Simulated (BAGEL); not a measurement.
# CH4F2Ge (SMILES [CH3][GeH]([F])[F]) at HF/3-21G (density fitting with qzvpp-jkfit)

What is the vertical ionisation energy of CH4F2Ge at HF/3-21G (density fitting with qzvpp-jkfit)? 

The calculation is run with BAGEL 1.2.2.

3 further runs of the same task are left out: 1 that didn't finish, 2 set aside as unsound or not needed. Runs told in other sessions of the task aren't counted.

## 1. The molecule

CH4F2Ge has 8 atoms, charge 0, and is taken as a singlet. SMILES: `[CH3][GeH]([F])[F]`. The shape is that of a PBE0-D4/def2-TZVP optimisation.

Bond lengths: C1–Ge2 1.922 Å, Ge2–F3 1.731 Å, Ge2–F4 1.731 Å, C1–H5 1.090 Å, C1–H6 1.090 Å, C1–H7 1.090 Å, Ge2–H8 1.531 Å. Some angles: C1–Ge2–F3 108.5°, C1–Ge2–F4 108.5°, F3–Ge2–F4 104.3°, C1–Ge2–H8 120.4°, F3–Ge2–H8 107.1°, F4–Ge2–H8 107.1°, Ge2–C1–H5 110.1°, Ge2–C1–H6 110.1°, Ge2–C1–H7 108.9°, H5–C1–H6 109.3°.

## 2. A single-point energy at HF/3-21G (density fitting with qzvpp-jkfit)

hf.json reads:

```json
{ "bagel": [

{
  "title": "molecule",
  "basis": "3-21g",
  "df_basis": "qzvpp-jkfit",
  "angstrom": "true",
  "geometry": [
    { "atom": "C", "xyz": [   -0.327500,    0.971500,   -0.228700 ] },
    { "atom": "Ge", "xyz": [    0.203500,   -0.811600,    0.254400 ] },
    { "atom": "F", "xyz": [    1.873600,   -0.782400,    0.707300 ] },
    { "atom": "F", "xyz": [    0.164100,   -1.799000,   -1.166500 ] },
    { "atom": "H", "xyz": [   -1.357000,    0.970900,   -0.588000 ] },
    { "atom": "H", "xyz": [   -0.248000,    1.632700,    0.634700 ] },
    { "atom": "H", "xyz": [    0.329200,    1.333300,   -1.020100 ] },
    { "atom": "H", "xyz": [   -0.545800,   -1.572800,    1.351200 ] }
  ]
},
{
  "title": "hf"
},
{
  "title": "print",
  "file": "orbitals.molden",
  "orbitals": "true"
}

]}
```

Run with:

```
$ BAGEL_NUM_THREADS=1 BAGEL hf.json > hf.out
```

Standard output:

```text
* using 1 threads per process

  ===============================================================
  ===============================================================

  *** Geometry ***

  { "atom" : "C", "xyz" : [     -0.618885,      1.835869,     -0.432180 ] },
  { "atom" : "Ge", "xyz" : [      0.384559,     -1.533702,      0.480746 ] },
  { "atom" : "F", "xyz" : [      3.540591,     -1.478522,      1.336603 ] },
  { "atom" : "F", "xyz" : [      0.310104,     -3.399617,     -2.204366 ] },
  { "atom" : "H", "xyz" : [     -2.564358,      1.834735,     -1.111159 ] },
  { "atom" : "H", "xyz" : [     -0.468652,      3.085356,      1.199409 ] },
  { "atom" : "H", "xyz" : [      0.622098,      2.519572,     -1.927710 ] },
  { "atom" : "H", "xyz" : [     -1.031413,     -2.972161,      2.553398 ] },

  Number of auxiliary basis functions:      567

  Since a DF basis is specified, we compute 2- and 3-index integrals:
    o Being stored without compression. Storage requirement is 0.015 GB

  Number of basis functions:       57
  Number of electrons      :       60

    * METHOD: MOLECULE                             0.29

  *** RHF ***

  === Nuclear Repulsion ===
   318.4522505022

      * DIIS with orbital gradients will be used.

  === RHF iteration (3-21g) ===
      0      -2303.05852340          0.02601674           0.08
      1      -2303.19649938          0.01479367           0.07
      2      -2303.24680139          0.00117558           0.07
      3      -2303.24753998          0.00038781           0.07
      4      -2303.24760229          0.00010069           0.07
      5      -2303.24760963          0.00001653           0.07
      6      -2303.24760987          0.00000324           0.07
      7      -2303.24760988          0.00000043           0.07
      8      -2303.24760988          0.00000009           0.07
      9      -2303.24760988          0.00000003           0.07
     10      -2303.24760988          0.00000001           0.07
    * SCF iteration converged.

    * Permanent dipole moment:
           (    1.000753,    -0.841576,    -0.456445) a.u.

    * METHOD: HF                                   0.97

    * METHOD: PRINT                                0.01

  ===============================================================
```

Wall time 1.4 s (1 thread of Arm Neoverse V1, shared host); peak memory 0.1 GiB.

## 3. The doublet cation, same level

input.json reads:

```json
{ "bagel" : [

{
  "title" : "molecule",
  "basis" : "3-21g",
  "df_basis" : "qzvpp-jkfit",
  "angstrom" : "true",
  "geometry" : [
    { "atom" : "C", "xyz" : [   -0.327500,    0.971500,   -0.228700 ] },
    { "atom" : "Ge", "xyz" : [    0.203500,   -0.811600,    0.254400 ] },
    { "atom" : "F", "xyz" : [    1.873600,   -0.782400,    0.707300 ] },
    { "atom" : "F", "xyz" : [    0.164100,   -1.799000,   -1.166500 ] },
    { "atom" : "H", "xyz" : [   -1.357000,    0.970900,   -0.588000 ] },
    { "atom" : "H", "xyz" : [   -0.248000,    1.632700,    0.634700 ] },
    { "atom" : "H", "xyz" : [    0.329200,    1.333300,   -1.020100 ] },
    { "atom" : "H", "xyz" : [   -0.545800,   -1.572800,    1.351200 ] }
  ]
},
{
  "title" : "uhf",
  "charge" : 1,
  "nopen" : 1
},
{
  "title" : "print",
  "file" : "orbitals.molden",
  "orbitals" : "true"
}

]}
```

Run with:

```
$ BAGEL_NUM_THREADS=1 BAGEL input.json > input.out
```

Standard output:

```text
* using 1 threads per process

  ===============================================================
  ===============================================================

  *** Geometry ***

  { "atom" : "C", "xyz" : [     -0.618885,      1.835869,     -0.432180 ] },
  { "atom" : "Ge", "xyz" : [      0.384559,     -1.533702,      0.480746 ] },
  { "atom" : "F", "xyz" : [      3.540591,     -1.478522,      1.336603 ] },
  { "atom" : "F", "xyz" : [      0.310104,     -3.399617,     -2.204366 ] },
  { "atom" : "H", "xyz" : [     -2.564358,      1.834735,     -1.111159 ] },
  { "atom" : "H", "xyz" : [     -0.468652,      3.085356,      1.199409 ] },
  { "atom" : "H", "xyz" : [      0.622098,      2.519572,     -1.927710 ] },
  { "atom" : "H", "xyz" : [     -1.031413,     -2.972161,      2.553398 ] },

  Number of auxiliary basis functions:      567

  Since a DF basis is specified, we compute 2- and 3-index integrals:
    o Being stored without compression. Storage requirement is 0.015 GB

  Number of basis functions:       57
  Number of electrons      :       60

    * METHOD: MOLECULE                             0.27

  *** Open-shell HF ***

  === Nuclear Repulsion ===
   318.4522505022

      * DIIS with orbital gradients will be used.

  === UHF iteration (3-21g) ===
      0      -2302.57682637          0.05251440           0.13
      1      -2302.72631710          0.03760822           0.13
      2      -2302.77748699          0.02494081           0.13
      3      -2302.81294968          0.00150930           0.13
      4      -2302.81408085          0.00074917           0.13
      5      -2302.81449881          0.00041833           0.13
      6      -2302.81468684          0.00023548           0.13
      7      -2302.81476502          0.00015827           0.14
      8      -2302.81481377          0.00011392           0.13
      9      -2302.81484735          0.00006861           0.13
     10      -2302.81485600          0.00002776           0.13
     11      -2302.81485712          0.00001332           0.12
     12      -2302.81485740          0.00000715           0.13
     13      -2302.81485751          0.00000401           0.12
     14      -2302.81485753          0.00000230           0.13
     15      -2302.81485753          0.00000181           0.13
     16      -2302.81485753          0.00000148           0.13
     17      -2302.81485754          0.00000108           0.14
     18      -2302.81485754          0.00000074           0.13
     19      -2302.81485754          0.00000040           0.13
     20      -2302.81485754          0.00000025           0.13
     21      -2302.81485754          0.00000015           0.13
     22      -2302.81485754          0.00000009           0.13
     23      -2302.81485754          0.00000005           0.14
     24      -2302.81485754          0.00000004           0.13
     25      -2302.81485754          0.00000003           0.13
     26      -2302.81485754          0.00000002           0.14
     27      -2302.81485754          0.00000001           0.14
     28      -2302.81485754          0.00000001           0.13
    * SCF iteration converged.

    * S^2 (UHF) is 0.7793

    * Permanent dipole moment:
           (    1.880439,    -2.108717,    -0.571484) a.u.

    * METHOD: UHF                                  3.99

    * METHOD: PRINT                                0.01

  ===============================================================
```

Run time: 4.5 s. Hardware: 1 thread of Arm Neoverse V1, shared host; peak memory 0.1 GiB.

## 4. Outcome

Level: HF/3-21G (density fitting with qzvpp-jkfit).

| quantity | value |
| --- | --- |
| singlet CH4F2Ge: total energy | -2303.24761 Eh |
| singlet CH4F2Ge: dipole moment | 3.52 D |
| singlet CH4F2Ge: HOMO energy | -12.78 eV |
| singlet CH4F2Ge: LUMO energy | 4.92 eV |
| singlet CH4F2Ge: HOMO–LUMO gap | 17.70 eV |
| doublet cation: total energy | -2302.81486 Eh |
| doublet cation: ⟨S²⟩ | 0.779 |
| vertical ionisation energy (to the doublet cation) | 11.776 eV |

What this shows: The vertical ionisation energy comes to 11.78 eV (1136 kJ/mol). −ε(HOMO) before ionisation, 12.78 eV, is 1.00 eV above this ionisation energy.
